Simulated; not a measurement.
**Ga started on an Al site and an Al vacancy in spinel ZnAl2O4, 55 atoms, charge 0**

How does the host give way around this defect, and what happens to the levels at the gap? The levels of theory are PBEsol and HSE06.

All numbers are computed with an electronic-structure code (PAW, plane waves).

### 1 The system as built

55 atoms (8 Zn, 32 O, 14 Al, 1 Ga); a = 8.091 Å, b = 8.091 Å, c = 8.091 Å, α = 90.00°, β = 90.00°, γ = 90.00°. All atoms were shaken off their sites by about 0.02 Å along each axis. Defect site 1: (0.500, 0.500, 0.500). Defect site 2: (0.500, 0.000, 0.000). Starting moments add up to 1 μB.

Steps to follow: (2) PBEsol relaxation at the single k point (¼, ¼, ¼), on 8 threads of Intel Xeon Platinum 8488C; (3) HSE06 single point at the single k point (¼, ¼, ¼), on 8 threads of Intel Xeon Platinum 8488C.

### 2 Relaxation of the positions (PBEsol)

in.yaml reads:

```yaml
crystal:
  lattice:
    - [8.090807, 0.000000, 0.000000]
    - [0.000000, 8.090807, 0.000000]
    - [0.000000, 0.000000, 8.090807]
  atoms:
    - { symbol: Zn, position: [0.873451, 0.373550, 0.374820] }
    - { symbol: Zn, position: [0.373695, 0.879816, 0.374676] }
    - { symbol: Zn, position: [0.374067, 0.380376, 0.875340] }
    - { symbol: Zn, position: [0.128243, 0.123140, 0.127019] }
    - { symbol: Zn, position: [0.875048, 0.871478, 0.878355] }
    - { symbol: Zn, position: [0.625376, 0.629427, 0.121877] }
    - { symbol: Zn, position: [0.624780, 0.123649, 0.624204] }
    - { symbol: Zn, position: [0.128298, 0.625304, 0.625855] }
    - { symbol: O, position: [0.511990, 0.019446, 0.238338], spin: 0.077 }
    - { symbol: O, position: [0.733601, 0.238461, 0.234230] }
    - { symbol: O, position: [0.508824, 0.232968, 0.016403], spin: 0.077 }
    - { symbol: O, position: [0.736159, 0.015093, 0.012192], spin: 0.077 }
    - { symbol: O, position: [0.006353, 0.513129, 0.235242] }
    - { symbol: O, position: [0.236387, 0.736616, 0.238488] }
    - { symbol: O, position: [0.010151, 0.736870, 0.012165] }
    - { symbol: O, position: [0.232020, 0.515744, 0.014933] }
    - { symbol: O, position: [0.015949, 0.014554, 0.732666] }
    - { symbol: O, position: [0.236624, 0.236124, 0.733980] }
    - { symbol: O, position: [0.013277, 0.232900, 0.514899] }
    - { symbol: O, position: [0.235510, 0.015094, 0.514937] }
    - { symbol: O, position: [0.265218, 0.263878, 0.263535] }
    - { symbol: O, position: [0.486468, 0.483307, 0.263787], spin: 0.077 }
    - { symbol: O, position: [0.488398, 0.260869, 0.485731], spin: 0.077 }
    - { symbol: O, position: [0.264135, 0.483771, 0.482817], spin: 0.077 }
    - { symbol: O, position: [0.508094, 0.515678, 0.739317], spin: 0.077 }
    - { symbol: O, position: [0.736409, 0.735642, 0.732305] }
    - { symbol: O, position: [0.513696, 0.737317, 0.513250], spin: 0.077 }
    - { symbol: O, position: [0.738053, 0.513840, 0.512507], spin: 0.077 }
    - { symbol: O, position: [0.763051, 0.762533, 0.261262] }
    - { symbol: O, position: [0.984268, 0.985892, 0.263218] }
    - { symbol: O, position: [0.984256, 0.769932, 0.486443] }
    - { symbol: O, position: [0.763382, 0.983860, 0.489703] }
    - { symbol: O, position: [0.766761, 0.265421, 0.763576] }
    - { symbol: O, position: [0.984459, 0.488548, 0.769629] }
    - { symbol: O, position: [0.986803, 0.258650, 0.986630] }
    - { symbol: O, position: [0.765966, 0.486803, 0.987659] }
    - { symbol: O, position: [0.262863, 0.765237, 0.762464] }
    - { symbol: O, position: [0.484769, 0.985273, 0.764912], spin: 0.077 }
    - { symbol: O, position: [0.485853, 0.762214, 0.977450], spin: 0.077 }
    - { symbol: O, position: [0.262262, 0.982821, 0.982961], spin: 0.077 }
    - { symbol: Al, position: [0.747768, 0.248704, 0.997754] }
    - { symbol: Al, position: [0.746347, 0.001735, 0.250157] }
    - { symbol: Al, position: [0.999140, 0.503414, 0.002204] }
    - { symbol: Al, position: [0.253845, 0.749709, 0.001339] }
    - { symbol: Al, position: [0.001251, 0.001000, 0.503305] }
    - { symbol: Al, position: [0.248924, 0.249048, 0.495241] }
    - { symbol: Al, position: [0.252099, 0.498803, 0.252503] }
    - { symbol: Al, position: [0.503464, 0.251213, 0.250781] }
    - { symbol: Al, position: [0.752980, 0.751269, 0.504469] }
    - { symbol: Al, position: [0.248014, 0.999058, 0.746509] }
    - { symbol: Al, position: [0.754135, 0.506809, 0.751501] }
    - { symbol: Al, position: [0.003385, 0.751019, 0.258055] }
    - { symbol: Al, position: [0.998941, 0.256252, 0.753144] }
    - { symbol: Al, position: [0.497204, 0.744946, 0.752242] }
    - { symbol: Ga, position: [0.505240, 0.498754, 0.500843], spin: 0.077 }
  symmetry: { detect: false }
kpoints:
  mp_grid: { grid: [1, 1, 1], shift: [0.25, 0.25, 0.25] }
hamiltonian:
  xc: pbesol
magnetization:
  spin_polarized: true
scf:
  occupations: { method: fermi_dirac, width: 0.01 }
relax:
  f_tol: 0.03
  max_steps: 80
  escape_saddle: false
  adjacent_minimum: "off"
output:
  forces: true
  eigenvalues: true
  populations: true
```

The run is started by

```bash
> dft run in.yaml --threads 8 --pin off --max-ram 13300MiB --runs-dir r --events-out ev --progress --plain
```

The program printed:

```text
Pseudopotentials: kind: paw
Functional definition: PBEsol
  exchange = pbesol_x
  correlation = pbesol_c
Crystal: 55 atoms, lattice volume = 529.634 Å³
Basis set: ecut = 420 eV, 10395 PW (Γ), exchange–correlation on 120×120×120 points (8 copies of the dense FFT grid, shifted against one another)
Bands: 228, of which v1, the nominal top of the filled ones, is band 172 counted from 1 (171 counted from 0)
Symmetry: 1 space group operations
k-points: 1
Non-local potential: Zn, projectors of the file, l = 0: 2, l = 1: 2, l = 2: 3, l = 3: 1
Non-local potential: O, projectors of the file, l = 0: 2, l = 1: 2, l = 2: 1
Non-local potential: Al, projectors of the file, l = 0: 2, l = 1: 2, l = 2: 1
Non-local potential: Ga, projectors of the file, l = 0: 2, l = 1: 2, l = 2: 3, l = 3: 1
PAW form: soft (Blöchl's): semilocal exchange-correlation on the pseudo side does not see the compensation charge
PAW frozen core: Zn, regenerated for the run's functional, and the local potential with it (the file was generated under x = pbe(κ = 0.804, μ = 0.2195149727645171), c = pbe(β = 0.06672455060314922))
PAW frozen core: O, regenerated for the run's functional, and the local potential with it (the file was generated under x = pbe(κ = 0.804, μ = 0.2195149727645171), c = pbe(β = 0.06672455060314922))
PAW frozen core: Al, regenerated for the run's functional, and the local potential with it (the file was generated under x = pbe(κ = 0.804, μ = 0.2195149727645171), c = pbe(β = 0.06672455060314922))
PAW frozen core: Ga, regenerated for the run's functional, and the local potential with it (the file was generated under x = pbe(κ = 0.804, μ = 0.2195149727645171), c = pbe(β = 0.06672455060314922))
PAW one-centre angular grid: Zn, 590 points (default); XC on 64 Gauss nodes
PAW one-centre angular grid: O, 110 points (default); XC on 64 Gauss nodes
PAW one-centre angular grid: Al, 110 points (default); XC on 64 Gauss nodes
PAW one-centre angular grid: Ga, 590 points (default); XC on 64 Gauss nodes
Initial density: superposition of atomic densities (chi_scale 0.1, normalization cell, long waves kept (reshape's long-wave potential 0.48 eV rms))
Starting moments: Σ|m| = 1.001 μB on 13 of 55 sites
Initial wavefunctions: pseudopotential atomic-orbital guess
Functional: x = pbesol(κ = 0.804, μ = 0.12345679012345678), c = pbesol(β = 0.046)
SCF iter   1: F=—  HF=-55351.931365 eV  |F-HF|=—  |Δ(HF+E_count)|=         —  Δρ=6.15e-2 (↑5.82e-2 ↓6.15e-2)  dr2=5.71e1  dr2_m=3.10e-1  M=0.985 μB ∫|m|=1.079 μB  β_m=0.30  ethr=3.10e-3  ⟨swp⟩=6.0  Hψ=1844  notcnv=0  defer=56
preconditioner: auto → Resta (q_TF=auto, 2.538 Å⁻¹)  ε∞=4.1  [insulator: Δε(μ)=0.097 eV  Ē_g=17.015 eV  σ=0.010 eV  W_gap=0.98  n_scr=146 (ndim 8)  ℏωp=29.9 eV  f_vac=0.000  D(μ)=1.61/eV (n_scr^D=0)  ε∞_Penn≈4.1]
spin=Collinear: Resta preconditioning applied to the charge; magnetization (m = ρ↑ − ρ↓) channel mixes plain (no charge-response kernel on spin).
SCF iter   2: F=—  HF=-55339.703768 eV  |F-HF|=—  |Δ(HF+E_count)|=    1.22e1  Δρ=4.05e-2 (↑3.88e-2 ↓4.05e-2)  dr2=2.98e1  dr2_m=2.44e-1  M=0.999 μB ∫|m|=1.123 μB  β_m=0.30  ethr=3.10e-3  ⟨swp⟩=2.0  Hψ=826  notcnv=0  defer=94
SCF iter   3: F=—  HF=-55336.982143 eV  |F-HF|=—  |Δ(HF+E_count)|=    2.72e0  Δρ=3.40e-2 (↑2.89e-2 ↓3.40e-2)  dr2=2.16e1  dr2_m=1.38e-1  M=1.000 μB ∫|m|=1.101 μB  β_m=0.30  ethr=3.10e-3  ⟨swp⟩=2.0  Hψ=826  notcnv=0  defer=94
SCF iter   4: F=—  HF=-55335.259231 eV  |F-HF|=—  |Δ(HF+E_count)|=    1.72e0  Δρ=3.37e-2 (↑2.59e-2 ↓3.37e-2)  dr2=2.16e1  dr2_m=2.24e-1  M=1.000 μB ∫|m|=1.128 μB  β_m=0.30  ethr=3.10e-3  ⟨swp⟩=2.5  Hψ=665  notcnv=0  defer=94
SCF iter   5: F=—  HF=-55333.699798 eV  |F-HF|=—  |Δ(HF+E_count)|=    1.56e0  Δρ=2.15e-2 (↑1.58e-2 ↓2.15e-2)  dr2=3.56e0  dr2_m=8.06e-1  M=2.992 μB ∫|m|=3.020 μB  β_m=0.30  ethr=3.10e-3  ⟨swp⟩=2.0  Hψ=545  notcnv=0  defer=94
SCF iter   6: F=—  HF=-55333.748899 eV  |F-HF|=—  |Δ(HF+E_count)|=   4.91e-2  Δρ=2.45e-2 (↑1.99e-2 ↓2.45e-2)  dr2=1.04e1  dr2_m=3.02e-1  M=1.012 μB ∫|m|=1.297 μB  β_m=0.30  ethr=1.04e-3  ⟨swp⟩=3.0  Hψ=675  notcnv=0  defer=94
SCF iter   7: F=—  HF=-55333.315434 eV  |F-HF|=—  |Δ(HF+E_count)|=   4.33e-1  Δρ=1.47e-2 (↑8.95e-3 ↓1.47e-2)  dr2=7.68e-1  dr2_m=5.20e-1  M=2.999 μB ∫|m|=3.041 μB  β_m=0.30  ethr=1.04e-3  ⟨swp⟩=2.0  Hψ=542  notcnv=0  defer=94
SCF iter   8: F=—  HF=-55333.427959 eV  |F-HF|=—  |Δ(HF+E_count)|=   1.13e-1  Δρ=1.36e-2 (↑6.85e-3 ↓1.36e-2)  dr2=8.19e-1  dr2_m=3.65e-1  M=3.000 μB ∫|m|=3.069 μB  β_m=0.30  ethr=2.24e-4  ⟨swp⟩=2.0  Hψ=386  notcnv=0  defer=94
SCF iter   9: F=—  HF=-55333.465129 eV  |F-HF|=—  |Δ(HF+E_count)|=   3.72e-2  Δρ=1.16e-2 (↑5.48e-3 ↓1.16e-2)  dr2=7.28e-1  dr2_m=2.38e-1  M=3.000 μB ∫|m|=3.096 μB  β_m=0.30  ethr=2.24e-4  ⟨swp⟩=2.0  Hψ=522  notcnv=0  defer=94
SCF iter  10: F=—  HF=-55333.488106 eV  |F-HF|=—  |Δ(HF+E_count)|=   2.30e-2  Δρ=9.93e-3 (↑4.24e-3 ↓9.93e-3)  dr2=5.04e-1  dr2_m=1.87e-1  M=3.000 μB ∫|m|=3.117 μB  β_m=0.30  ethr=2.12e-4  ⟨swp⟩=2.0  Hψ=464  notcnv=0  defer=94
SCF iter  11: F=—  HF=-55333.514460 eV  |F-HF|=—  |Δ(HF+E_count)|=   2.64e-2  Δρ=8.77e-3 (↑3.24e-3 ↓8.77e-3)  dr2=4.70e-1  dr2_m=1.19e-1  M=3.000 μB ∫|m|=3.132 μB  β_m=0.30  ethr=1.47e-4  ⟨swp⟩=2.0  Hψ=379  notcnv=0  defer=94
Mixer restart at iter 11: flushing history
spin-set hold released at iteration 11 (site moments contracting): the magnetisation degrees of freedom join the quasi-Newton model from the next iteration; the mixer history was flushed
SCF iter  12: F=—  HF=-55333.571854 eV  |F-HF|=—  |Δ(HF+E_count)|=   5.74e-2  Δρ=1.37e-2 (↑2.68e-3 ↓1.37e-2)  dr2=1.31e0  dr2_m=2.23e-1  M=3.000 μB ∫|m|=3.163 μB  β_m=0.16  ethr=1.37e-4  ⟨swp⟩=2.0  Hψ=748  notcnv=0  defer=94  recentre
SCF iter  13: F=—  HF=-55333.509461 eV  |F-HF|=—  |Δ(HF+E_count)|=   6.24e-2  Δρ=5.79e-3 (↑2.53e-3 ↓5.79e-3)  dr2=1.82e-1  dr2_m=6.39e-2  M=3.000 μB ∫|m|=3.142 μB  β_m=0.18  ethr=1.37e-4  ⟨swp⟩=2.0  Hψ=537  notcnv=0  defer=94
SCF iter  14: F=—  HF=-55333.508723 eV  |F-HF|=—  |Δ(HF+E_count)|=   7.37e-4  Δρ=3.64e-3 (↑2.22e-3 ↓3.64e-3)  dr2=4.79e-2  dr2_m=3.43e-2  M=3.000 μB ∫|m|=3.146 μB  β_m=0.34  ethr=5.31e-5  ⟨swp⟩=1.5  Hψ=445  notcnv=0  defer=94
SCF iter  15: F=—  HF=-55333.520492 eV  |F-HF|=—  |Δ(HF+E_count)|=   1.18e-2  Δρ=5.70e-3 (↑1.70e-3 ↓5.70e-3)  dr2=2.22e-1  dr2_m=4.58e-2  M=3.000 μB ∫|m|=3.163 μB  β_m=0.06  ethr=1.40e-5  ⟨swp⟩=2.0  Hψ=666  notcnv=0  defer=94  recentre
SCF iter  16: F=—  HF=-55333.511684 eV  |F-HF|=—  |Δ(HF+E_count)|=   8.81e-3  Δρ=2.34e-3 (↑1.89e-3 ↓2.34e-3)  dr2=8.19e-3  dr2_m=2.00e-2  M=3.000 μB ∫|m|=3.154 μB  β_m=0.09  ethr=1.40e-5  ⟨swp⟩=2.0  Hψ=382  notcnv=0  defer=94
SCF iter  17: F=—  HF=-55333.522168 eV  |F-HF|=—  |Δ(HF+E_count)|=   1.05e-2  Δρ=4.48e-3 (↑1.05e-3 ↓4.48e-3)  dr2=1.35e-1  dr2_m=2.54e-2  M=3.000 μB ∫|m|=3.176 μB  β_m=0.20  ethr=2.39e-6  ⟨swp⟩=2.0  Hψ=742  notcnv=0  defer=94
SCF iter  18: F=—  HF=-55333.521414 eV  |F-HF|=—  |Δ(HF+E_count)|=   7.55e-4  Δρ=1.40e-3 (↑2.04e-4 ↓1.40e-3)  dr2=1.13e-2  dr2_m=2.29e-3  M=3.000 μB ∫|m|=3.197 μB  β_m=0.29  ethr=2.39e-6  ⟨swp⟩=2.0  Hψ=692  notcnv=0  defer=94
SCF iter  19: F=—  HF=-55333.521316 eV  |F-HF|=—  |Δ(HF+E_count)|=   9.74e-5  Δρ=1.45e-3 (↑1.33e-4 ↓1.45e-3)  dr2=1.19e-2  dr2_m=2.51e-3  M=3.000 μB ∫|m|=3.200 μB  β_m=0.44  ethr=2.39e-6  ⟨swp⟩=1.0  Hψ=362  notcnv=0  defer=94
SCF iter  20: F=—  HF=-55333.521121 eV  |F-HF|=—  |Δ(HF+E_count)|=   1.95e-4  Δρ=7.92e-4 (↑6.92e-5 ↓7.92e-4)  dr2=4.31e-3  dr2_m=7.55e-4  M=3.000 μB ∫|m|=3.201 μB  β_m=0.47  ethr=2.39e-6  ⟨swp⟩=1.0  Hψ=362  notcnv=0  defer=94
[... from here the SCF cycle lines were not kept, up to the last twenty ...]
relax step   1: F+E_penalty+E_count = -55333.52101871 eV  Δ(F+E_penalty+E_count) = +0.000e0 eV  max|allowed force component| = 1.639e0 eV/Å  Δτ_max = 0.0000 Å  (23 SCF iters, dr2 threshold 2.25e-5 eV, accepted)
[... 7 lines left out ...]
relax step   2: F+E_penalty+E_count = -55334.50485811 eV  Δ(F+E_penalty+E_count) = -9.838e-1 eV  max|allowed force component| = 1.182e0 eV/Å  Δτ_max = 0.1076 Å  (12 SCF iters, dr2 threshold 1.00e-4 eV, accepted)
[... 2 lines left out ...]
relax step   3: F+E_penalty+E_count = -55334.72641063 eV  Δ(F+E_penalty+E_count) = -2.216e-1 eV  max|allowed force component| = 2.077e0 eV/Å  Δτ_max = 0.0974 Å  (14 SCF iters, dr2 threshold 8.74e-5 eV, accepted)
[... 6 lines left out ...]
relax step   4: F+E_penalty+E_count = -55335.02716507 eV  Δ(F+E_penalty+E_count) = -3.008e-1 eV  max|allowed force component| = 1.731e-1 eV/Å  Δτ_max = 0.1100 Å  (15 SCF iters, dr2 threshold 1.00e-4 eV, accepted)
[... 10 lines left out ...]
relax step   5: F+E_penalty+E_count = -55335.03800095 eV  Δ(F+E_penalty+E_count) = -1.084e-2 eV  max|allowed force component| = 2.580e-2 eV/Å  Δτ_max = 0.0109 Å  (14 SCF iters, dr2 threshold 1.87e-6 eV, accepted)
[... 14 lines left out ...]
relax step   6: F+E_penalty+E_count = -55335.03800129 eV  Δ(F+E_penalty+E_count) = -3.366e-7 eV  max|allowed force component| = 2.582e-2 eV/Å  Δτ_max = 0.0000 Å  (8 SCF iters, accepted)
SCF converged after 8 iterations
Magnetization: 3.0000 μB (173.0000 up, 170.0000 down)
Absolute magnetization: 3.2412 μB (∫|ρ↑−ρ↓|, with the PAW one-centre terms)
Spin contamination: 0.0065 ħ² per cell (⟨S²⟩ above its minimum at these occupations)
Per-site moments (μB) at R_I (Å): [(0.00390484868332589, 0.7918892822707725), (0.037443143220609446, 0.7803325805707372), (0.03768778862382418, 0.7803582268125774), (0.043945161941574766, 0.7805707570343783), (0.04392010613214455, 0.7805740730342249), (0.03746848674367443, 0.7802349049003775), (0.03816055685493331, 0.7799696003666197), (0.003899480365895878, 0.7922678573815155), (0.285332129691268 [...]
Free energy (F): -55335.038001 eV
Harris-Foulkes:  -55335.038001 eV  (|F-HF|=8.40e-9)
Internal energy: -55335.026139 eV  (E = F + TS)
E sigma→0 (E₀):  -55335.032070 eV
Entropy (-TS):   -0.011862 eV (-0.216 meV/atom)
Fermi energy:    7.353412 eV
--- Per-component energies (eV) ---
  E_band       = 368.651615
  E_kinetic    = 7204.700832
  E_local      = -27075.677639  (includes V_loc(G=0)·N_el)
  E_nonlocal   = 7071.353121
  E_hartree    = 10965.069546
  E_xc         = -4064.802039
  E_vxc        = -3917.410578  (∫ρ·V_xc dr)
  E_paw        = -27565.394762  (= ΣΔE_a)
  E_vpaw       = -4844.529693  (= ΣTr[D̂ρ^β])
  E_aug_tail   = 0.076812  (compensation charges beyond the density's cutoff)
  E_ewald      = -21878.990988
  E_core_change = 8.638977  (= ΣΔE_core)
  E_smearing   = -0.011862  (= −TS)
  E_closure    = 0.000000  (closes the sum)
  Σ components = -55335.038001   (vs F -55335.038001, Δ=0.00e0)
--- Forces (eV/Å), atoms counted from 1 ---
  atom   1  Zn     0.01671168     0.00646152     0.00556961
  atom   2  Zn     0.00112403     0.00770751    -0.00299922
  atom   3  Zn    -0.00057061    -0.00721841    -0.00029766
  atom   4  Zn    -0.00098080     0.01111196     0.00499796
  atom   5  Zn     0.00313896    -0.00264640    -0.00749181
  atom   6  Zn    -0.00385635    -0.00290929     0.00232915
  atom   7  Zn    -0.00230069     0.00537514    -0.01360384
  atom   8  Zn    -0.00274055    -0.00394849    -0.00653480
  atom   9  O      0.01045918    -0.01322989    -0.00304265
  atom  10  O     -0.00307355    -0.00770376    -0.00154433
  atom  11  O      0.01880491     0.00004175    -0.01242209
  atom  12  O     -0.00554457    -0.00408463     0.00760765
  atom  13  O     -0.00235065    -0.00112108     0.00523938
  atom  14  O      0.00223708    -0.00128581    -0.00287570
  atom  15  O      0.00127320    -0.00691128    -0.00989696
  atom  16  O     -0.00445651     0.00207837    -0.01199893
  atom  17  O      0.00017631    -0.01022045     0.00511391
  atom  18  O     -0.00397896     0.00164338    -0.00225323
  atom  19  O     -0.00643722     0.00883622    -0.00268750
  atom  20  O     -0.01011504    -0.00983873    -0.00041923
  atom  21  O     -0.00383291     0.00487991     0.00532866
  atom  22  O      0.00092278     0.00049151    -0.00022186
  atom  23  O     -0.00119598    -0.00517982    -0.01265255
  atom  24  O     -0.00005632     0.00907472     0.01167513
  atom  25  O      0.00394468    -0.00149200    -0.00067090
  atom  26  O      0.01148681    -0.00499621    -0.00027191
  atom  27  O      0.00415272    -0.00764955    -0.00182054
  atom  28  O     -0.00791234    -0.00244383     0.00351228
  atom  29  O     -0.00275519    -0.00171647     0.01066263
  atom  30  O      0.00523632     0.00350242    -0.00140012
  atom  31  O     -0.00346311    -0.00536473     0.00427935
  atom  32  O      0.00251418    -0.00139192    -0.00443036
  atom  33  O      0.00077008     0.01281355    -0.00244936
  atom  34  O     -0.00241852     0.00535149    -0.00494872
  atom  35  O      0.00561124    -0.00516297     0.00536389
  atom  36  O      0.00248618     0.00410864    -0.00056021
  atom  37  O      0.00367766    -0.00417689     0.00126589
  atom  38  O     -0.00297652    -0.00556851     0.00281303
  atom  39  O     -0.00893396    -0.00231110     0.00999247
  atom  40  O     -0.00062523    -0.00681028     0.00526709
  atom  41  Al    -0.00767470     0.00588103    -0.00633300
  atom  42  Al     0.01353344    -0.00162310     0.01270783
  atom  43  Al    -0.00581797     0.00314260     0.00675565
  atom  44  Al    -0.00639227    -0.01629263     0.00914483
  atom  45  Al    -0.00825958    -0.00082150    -0.00739953
  atom  46  Al     0.00318858     0.00087090     0.00796991
  atom  47  Al     0.00004625     0.00476863     0.00314952
  atom  48  Al    -0.02162168     0.02194390     0.02100763
  atom  49  Al    -0.00160752     0.00432066    -0.00363627
  atom  50  Al     0.00944792     0.02581736    -0.01137458
  atom  51  Al    -0.00175600    -0.00319908     0.00296126
  atom  52  Al     0.00352459    -0.00504551    -0.00628100
  atom  53  Al     0.00732448    -0.00578683    -0.00636275
  atom  54  Al     0.00756025     0.01191464    -0.00489736
  atom  55  Ga    -0.00567296    -0.00398079    -0.00091222
  max |Σ_I F_I| component: 2.47e-5 eV/Å
--- Band table (eV) ---
  k-point 0 ↑: bands = [... 159 lower levels ..., "6.4233", "6.4238", "6.4768", "6.5386", "6.5968", "6.6266", "6.6668", "6.6851", "6.7157", "6.7624", "6.8385", "6.8552", "6.9640", "6.9722", "12.1172", "13.4051", "13.5177", "13.5712", "13.9729", "14.1155", "14.2366", "14.4344", "14.8316", "15.3408", ... 45 higher levels ...]
[... 1 line left out ...]
--- Relaxed structure (6 steps of the walk, 6 accepted, 0 SCFs on fresh bases) ---
  F+E_penalty+E_count = -55335.03800129 eV   max|allowed force component| = 2.582e-2 eV/Å
  atoms:
    - { symbol: Zn, position: [0.8757680524340186, 0.3752656004708354, 0.3751446236421275] }
    - { symbol: Zn, position: [0.37411977585965667, 0.8759900747741254, 0.3702809740177082] }
[... 6 atoms left out ...]
    - { symbol: O, position: [0.5200378811162081, 0.0182182507834928, 0.2556232832699779] }
    - { symbol: O, position: [0.7374557633355635, 0.23897150502640863, 0.23879141567077158] }
    - { symbol: O, position: [0.5200765240423785, 0.255648527360462, 0.018109032780158154] }
[... 9 atoms left out ...]
    - { symbol: O, position: [0.26260901387565244, 0.262525774052111, 0.26245417209283417] }
    - { symbol: O, position: [0.48373986663660445, 0.48552758207013325, 0.25752828437054553] }
    - { symbol: O, position: [0.4837807817473231, 0.2577314306276769, 0.4856477277017459] }
[... 18 atoms left out ...]
    - { symbol: Al, position: [0.7486383101523739, 0.002168672444064386, 0.2498577002547613] }
[... 3 atoms left out ...]
    - { symbol: Al, position: [0.24815645370742903, 0.2481165288169713, 0.49868917091815435] }
[... 1 atom left out ...]
    - { symbol: Al, position: [0.5003878007756095, 0.24641280844543387, 0.24640812635574044] }
[... 6 atoms left out ...]
    - { symbol: Ga, position: [0.49991306978172695, 0.5002672445064313, 0.5000962298978189] }
--- Löwdin populations: 55 sites ---
  site symbol       q [e]    m [muB]
     0     Zn     10.4842     0.0026
     1     Zn     10.4605     0.0285
[... 6 atoms left out ...]
     8      O      6.7803     0.3510
     9      O      6.8960    -0.0009
    10      O      6.7787     0.3543
[... 9 atoms left out ...]
    20      O      6.8779     0.0180
    21      O      6.8230     0.0549
    22      O      6.8231     0.0547
[... 18 atoms left out ...]
    41     Al      1.8068    -0.0147
[... 3 atoms left out ...]
    45     Al      1.8115    -0.0031
[... 1 atom left out ...]
    47     Al      1.8054    -0.0143
[... 6 atoms left out ...]
    54     Ga     12.0893    -0.0016
  spilling = 0.007901 (of n_electrons = 343.000000)
```

It took 60 s on 8 threads of Intel Xeon Platinum 8488C, shared host; peak memory 1.7 GiB.

Step by step:

| accepted step | energy change (eV) | largest force component (eV/Å) | SCF cycles |
| --- | --- | --- | --- |
| 1 | 0.000 | 1.639 | 23 |
| 2 | -0.984 | 1.182 | 12 |
| 3 | -1.205 | 2.077 | 14 |
| 4 | -1.506 | 0.173 | 15 |
| 5 | -1.517 | 0.026 | 14 |
| 6 | -1.517 | 0.026 | 8 |

Largest shifts, less the median shift:

| atom | shift (Å) | dx | dy | dz |
| --- | --- | --- | --- | --- |
| O11 | 0.206 | 0.091 | 0.184 | 0.016 |
| O12 | 0.197 | 0.175 | 0.051 | 0.073 |
| O40 | 0.171 | -0.167 | -0.026 | -0.028 |
| O38 | 0.168 | -0.045 | -0.024 | -0.160 |
| O9 | 0.157 | 0.065 | -0.010 | 0.142 |
| O39 | 0.154 | -0.052 | -0.139 | 0.041 |
| Zn3 | 0.081 | 0.000 | -0.081 | 0.007 |
| Al54 | 0.075 | 0.015 | 0.072 | 0.016 |

The shell about the placed atom Ga55 (Å):

| atom | before (Å) | after (Å) | own shift (Å) |
| --- | --- | --- | --- |
| O23 | 1.933 | 1.970 | 0.045 |
| O22 | 1.928 | 1.971 | 0.058 |
| O25 | 1.934 | 1.971 | 0.069 |
| O27 | 1.934 | 1.971 | 0.051 |
| O28 | 1.890 | 1.984 | 0.067 |
| O24 | 1.960 | 1.984 | 0.067 |
| Al51 | 2.859 | 2.882 | 0.046 |
| Al49 | 2.862 | 2.883 | 0.028 |

Some levels are filled in part, so no gap can be read from this run.

Largest Löwdin moments: O12 +0.38, O40 +0.38, O38 +0.36, O11 +0.35, O39 +0.35, O9 +0.35.

(Continued in part 2 of 2.)
